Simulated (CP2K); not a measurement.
**CH8N2Sn (SMILES C[NH][SnH2][NH2]): PM6**

Aim: the energy difference between two shapes of CH8N2Sn at PM6, from 2 runs. 

The calculation is run with CP2K 2026.2.

1 further run of the same task is left out (set aside as unsound or not needed).

### Step 1. The system as given

CH8N2Sn: 12 atoms, total charge 0, spin state singlet. As SMILES, `C[NH][SnH2][NH2]`. The shape comes from GFN2-xTB, which is rough for such elements, and wasn't checked as a minimum. This is one conformer, not always the lowest.

Bond lengths: C1–N2 1.446 Å, N2–Sn3 2.024 Å, Sn3–N4 2.017 Å, C1–H5 1.092 Å, C1–H6 1.088 Å, C1–H7 1.097 Å, N2–H8 1.012 Å, Sn3–H9 1.658 Å, Sn3–H10 1.658 Å, N4–H11 1.011 Å, N4–H12 1.011 Å. Some angles: C1–N2–Sn3 122.1°, N2–Sn3–N4 119.3°, C1–N2–H8 109.6°, Sn3–N2–H8 113.8°, N2–C1–H5 109.1°, N2–C1–H6 109.1°, N2–C1–H7 113.9°, N2–Sn3–H9 106.2°, N2–Sn3–H10 105.4°, N4–Sn3–H9 105.6°.

### Step 2. Energy and forces at PM6

Input file molecule.xyz:

```xyz
12

C     -1.669910     0.836350     0.180270
N     -0.264990     1.176400     0.211760
Sn     1.172590    -0.216000     0.510500
N      1.364750    -1.733010    -0.804560
H     -2.260430     1.744110     0.318130
H     -1.891960     0.162260     1.005330
H     -1.990870     0.355240    -0.751970
H     -0.055900     1.824080    -0.536740
H      0.829890    -0.928580     1.967420
H      2.604040     0.620920     0.499920
H      1.576120    -1.464070    -1.756460
H      0.586660    -2.377690    -0.843610
```

Input file molecule.inp:

```
&GLOBAL
 PROJECT_NAME molecule
 RUN_TYPE ENERGY_FORCE
 PRINT_LEVEL MEDIUM
&END
&FORCE_EVAL
 METHOD QUICKSTEP
 &DFT
  CHARGE 0
  MULTIPLICITY 1
  &QS
   METHOD PM6
   EPS_DEFAULT 1.0E-10
   &SE
    &COULOMB
     CUTOFF [angstrom] 50
     RC_RANGE [angstrom] 0
    &END
    &EXCHANGE
     CUTOFF [angstrom] 50
     RC_RANGE [angstrom] 0
    &END
   &END
  &END
  &POISSON
   PERIODIC NONE
   POISSON_SOLVER ANALYTIC
  &END
  &SCF
   SCF_GUESS ATOMIC
   EPS_SCF 1.0E-06
   MAX_SCF 80
   ADDED_MOS 4
   &DIAGONALIZATION
    ALGORITHM STANDARD
   &END
   &MIXING
    METHOD DIRECT_P_MIXING
    ALPHA 0.4
   &END
  &END
  &PRINT
   &MOMENTS
    PERIODIC F
    REFERENCE COM
    MAX_MOMENT 1
   &END
   &MO ON
    ENERGIES T
    OCCUPATION_NUMBERS T
    NDIGITS 6
    &EACH
     QS_SCF 0
    &END
    ADD_LAST NUMERIC
   &END
   &HIRSHFELD OFF
   &END
  &END
 &END
 &SUBSYS
  &CELL
   ABC [angstrom] 20.9 20.2 19.7
   PERIODIC NONE
  &END
  &TOPOLOGY
   COORD_FILE_NAME molecule.xyz
   COORD_FILE_FORMAT XYZ
   &CENTER_COORDINATES
   &END
  &END
 &END
 &PRINT
  &FORCES ON
  &END
 &END
&END
```

Command:

```console
$ OMP_NUM_THREADS=1 cp2k.psmp -i molecule.inp > molecule.out 2>&1
```

The log of the run:

```text
CP2K| version string:                                       CP2K version 2026.2
[...]
 GLOBAL| Method name                                                        CP2K
[...]
 GLOBAL| Run type                                                   ENERGY_FORCE
[...]
                             - Atoms:                                         12
[...]
                             - Spherical basis functions:                     24
[...]
 Number of electrons:                                                         26
[...]
     1 P_Mix/Diag. 0.40E+00    0.0     0.82756805       -17.2604217264 -1.73E+01
[...]
    17 DIIS/Diag.  0.23E-06    0.0     0.00000031       -24.3553237069 -5.31E-12
  *** SCF run converged in    17 steps ***
  Core-core repulsion energy [eV]:                           1584.92022640843925
  Core Hamiltonian energy [eV]:                             -1062.86548432614495
  Two-electron integral energy [eV]:                        -2369.59360884284752
  Electronic energy [eV]:                                   -2247.66228874756871
  Total energy [eV]:                                         -662.74206233912935
  Atomic reference energy [eV]:                               664.83606358657107
  Heat of formation [kcal/mol]:                                48.28881975259911
[...]
 SE_DIPOLE| Moment [Debye]          1.13877226      -0.20747804       1.16313247
 SE_DIPOLE| Derivative [a.u.]       0.00000000       0.00000000       0.00000000
 ENERGY| Total FORCE_EVAL ( QS ) energy [hartree]            -24.355323706899881
 FORCES| Atomic forces [hartree/bohr]
 FORCES|   Atom     x               y               z               |f|
 FORCES|      1 -1.23813507E-02 -9.99263487E-03 -3.60319338E-03   1.63136017E-02
 FORCES|      2  3.56664726E-02 -7.71708831E-05 -1.96207773E-03   3.57204839E-02
 FORCES|      3 -6.92138829E-03 -2.53330542E-03 -2.51175967E-03   7.78666738E-03
 FORCES|      4 -6.62284130E-03  1.19319525E-02  2.47923783E-03   1.38701167E-02
 FORCES|      5 -6.79236626E-03  5.44943890E-03  1.15848072E-03   8.78491328E-03
 FORCES|      6 -5.97947813E-03 -5.01238128E-03  6.69276778E-03   1.02796530E-02
 FORCES|      7 -4.07381510E-03 -1.96604292E-03 -3.07355213E-03   5.46882226E-03
 FORCES|      8  5.05864313E-04  5.70093792E-03 -3.90590322E-03   6.92911768E-03
 FORCES|      9 -5.95036296E-03 -7.56781547E-03  1.12850302E-02   1.48334270E-02
 FORCES|     10  1.12513040E-02  8.25989128E-03 -4.21061236E-03   1.45789884E-02
 FORCES|     11 -1.36683848E-04 -3.04788406E-03 -3.75282341E-04   3.07394154E-03
 FORCES|     12  1.43464570E-03 -1.14498565E-03 -1.97313575E-03   2.69489612E-03
 FORCES| Sum     2.22044605E-16  2.22044605E-16 -8.32667268E-17
[...]
```

It took 0.24 s on 1 thread of Arm Neoverse V2, shared host.

### Step 3. The distorted shape, same level

Input file molecule.xyz:

```xyz
12

C     -1.678972     0.831414     0.148573
N     -0.273741     1.156163     0.205822
Sn     1.183446    -0.231511     0.528980
N      1.343269    -1.758208    -0.798573
H     -2.278370     1.755996     0.329454
H     -1.926669     0.179816     1.011113
H     -1.954740     0.341230    -0.767199
H     -0.037788     1.828847    -0.533771
H      0.817562    -0.926171     1.950201
H      2.572009     0.637704     0.535538
H      1.604178    -1.479611    -1.803690
H      0.598301    -2.325546    -0.834971
```

Input file mol.inp:

```
&GLOBAL
    PROJECT_NAME mol
    RUN_TYPE ENERGY_FORCE
    PRINT_LEVEL MEDIUM
&END GLOBAL

&FORCE_EVAL
    METHOD QUICKSTEP
    &DFT
        &QS
            METHOD PM6
            EPS_DEFAULT 1.0E-10
            &SE
                &COULOMB
                    CUTOFF [angstrom] 50
                    RC_RANGE [angstrom] 0
                &END COULOMB
                &EXCHANGE
                    CUTOFF [angstrom] 50
                    RC_RANGE [angstrom] 0
                &END EXCHANGE
            &END SE
        &END QS
        &POISSON
            PERIODIC NONE
            POISSON_SOLVER ANALYTIC
        &END POISSON
        &SCF
            SCF_GUESS ATOMIC
            EPS_SCF 1.0E-06
            MAX_SCF 80
            ADDED_MOS 4
            &DIAGONALIZATION
                ALGORITHM STANDARD
            &END DIAGONALIZATION
            &MIXING
                METHOD DIRECT_P_MIXING
                ALPHA 0.4
            &END MIXING
        &END SCF
        &PRINT
            &MOMENTS
                PERIODIC F
                REFERENCE COM
                MAX_MOMENT 1
            &END MOMENTS
            &MO ON
                ENERGIES T
                OCCUPATION_NUMBERS T
                NDIGITS 6
                &EACH
                    QS_SCF 0
                &END EACH
                ADD_LAST NUMERIC
            &END MO
            &HIRSHFELD OFF
            &END HIRSHFELD
        &END PRINT
    &END DFT
    &SUBSYS
        &CELL
            ABC 20.9 20.2 19.8
            PERIODIC NONE
        &END CELL
        &TOPOLOGY
            COORD_FILE_NAME molecule.xyz
            COORD_FILE_FORMAT XYZ
            &CENTER_COORDINATES
            &END CENTER_COORDINATES
        &END TOPOLOGY
    &END SUBSYS
    &PRINT
        &FORCES ON
        &END FORCES
    &END PRINT
&END FORCE_EVAL
```

Command:

```console
$ OMP_NUM_THREADS=1 cp2k.psmp -i mol.inp > mol.out 2>&1
```

The log of the run:

```text
CP2K| version string:                                       CP2K version 2026.2
[...]
 GLOBAL| Method name                                                        CP2K
[...]
 GLOBAL| Run type                                                   ENERGY_FORCE
[...]
                             - Atoms:                                         12
[...]
                             - Spherical basis functions:                     24
[...]
 Number of electrons:                                                         26
[...]
     1 P_Mix/Diag. 0.40E+00    0.0     0.82502775       -17.2593643089 -1.73E+01
[...]
    17 DIIS/Diag.  0.22E-06    0.0     0.00000028       -24.3472468502 -5.55E-12
  *** SCF run converged in    17 steps ***
  Core-core repulsion energy [eV]:                           1583.49486862675440
  Core Hamiltonian energy [eV]:                             -1063.08092551463051
  Two-electron integral energy [eV]:                        -2365.87244600541817
  Electronic energy [eV]:                                   -2246.01714851733959
  Total energy [eV]:                                         -662.52227989058520
  Atomic reference energy [eV]:                               664.83606358657107
  Heat of formation [kcal/mol]:                                53.35712382142573
[...]
 SE_DIPOLE| Moment [Debye]          0.82068419      -0.33409548       1.06677951
 SE_DIPOLE| Derivative [a.u.]       0.00000000       0.00000000       0.00000000
 ENERGY| Total FORCE_EVAL ( QS ) energy [hartree]            -24.347246850180504
 FORCES| Atomic forces [hartree/bohr]
 FORCES|   Atom     x               y               z               |f|
 FORCES|      1 -1.50907077E-02 -3.12738555E-03  1.61785613E-02   2.23440337E-02
 FORCES|      2  4.10028472E-02  7.16177172E-03 -4.33414406E-03   4.18486471E-02
 FORCES|      3 -1.55633200E-02  2.00958456E-03 -2.21448541E-02   2.71412955E-02
 FORCES|      4  3.55873314E-02  4.60503353E-02 -2.05293839E-02   6.17134275E-02
 FORCES|      5  1.07835622E-04 -3.76820218E-03 -5.27052512E-03   6.47992370E-03
 FORCES|      6 -3.06134742E-03 -1.87312524E-03 -1.88284568E-03   4.05284518E-03
 FORCES|      7 -1.07969311E-02 -4.68610796E-03 -1.03200638E-02   1.56536592E-02
 FORCES|      8 -2.42107483E-03 -6.89412705E-04  1.95251596E-03   3.18578276E-03
 FORCES|      9 -9.89816003E-03 -1.61081506E-02  2.81071685E-02   3.38741644E-02
 FORCES|     10  2.07401566E-02  1.30608356E-02 -4.57500841E-03   2.49333156E-02
 FORCES|     11 -8.97913698E-03 -9.86904725E-03  2.94562975E-02   3.23372302E-02
 FORCES|     12 -3.16274928E-02 -2.81610956E-02 -6.63771817E-03   4.28649613E-02
 FORCES| Sum    -1.11022302E-15 -7.00828284E-16 -4.16333634E-16
[...]
```

Wall time 0.24 s (1 thread of Arm Neoverse V2, shared host).

### Step 4. Results

Level: PM6.

```
                                                  quantity          value
                                 first shape: total energy   -24.35532 Eh
                                first shape: dipole moment         1.64 D
                                  first shape: HOMO energy       -8.49 eV
                                  first shape: LUMO energy        1.17 eV
                                first shape: HOMO–LUMO gap        9.66 eV
    first shape: heat of formation at this unrelaxed shape  48.3 kcal/mol
                     first shape: largest force on an atom     1.837 eV/Å
                             distorted shape: total energy   -24.34725 Eh
                            distorted shape: dipole moment         1.39 D
                              distorted shape: HOMO energy       -8.42 eV
                              distorted shape: LUMO energy        1.21 eV
                            distorted shape: HOMO–LUMO gap        9.63 eV
distorted shape: heat of formation at this unrelaxed shape  53.4 kcal/mol
                 distorted shape: largest force on an atom     3.173 eV/Å
                    energy change with the atoms displaced       0.220 eV
```

What this shows: With the atoms displaced the energy rises by 0.22 eV (5.1 kcal/mol). The first shape isn't relaxed at this level, so the change isn't measured from a minimum. The largest force (first shape) is 1.84 eV/Å: the shape isn't a stationary point for this species at this level.
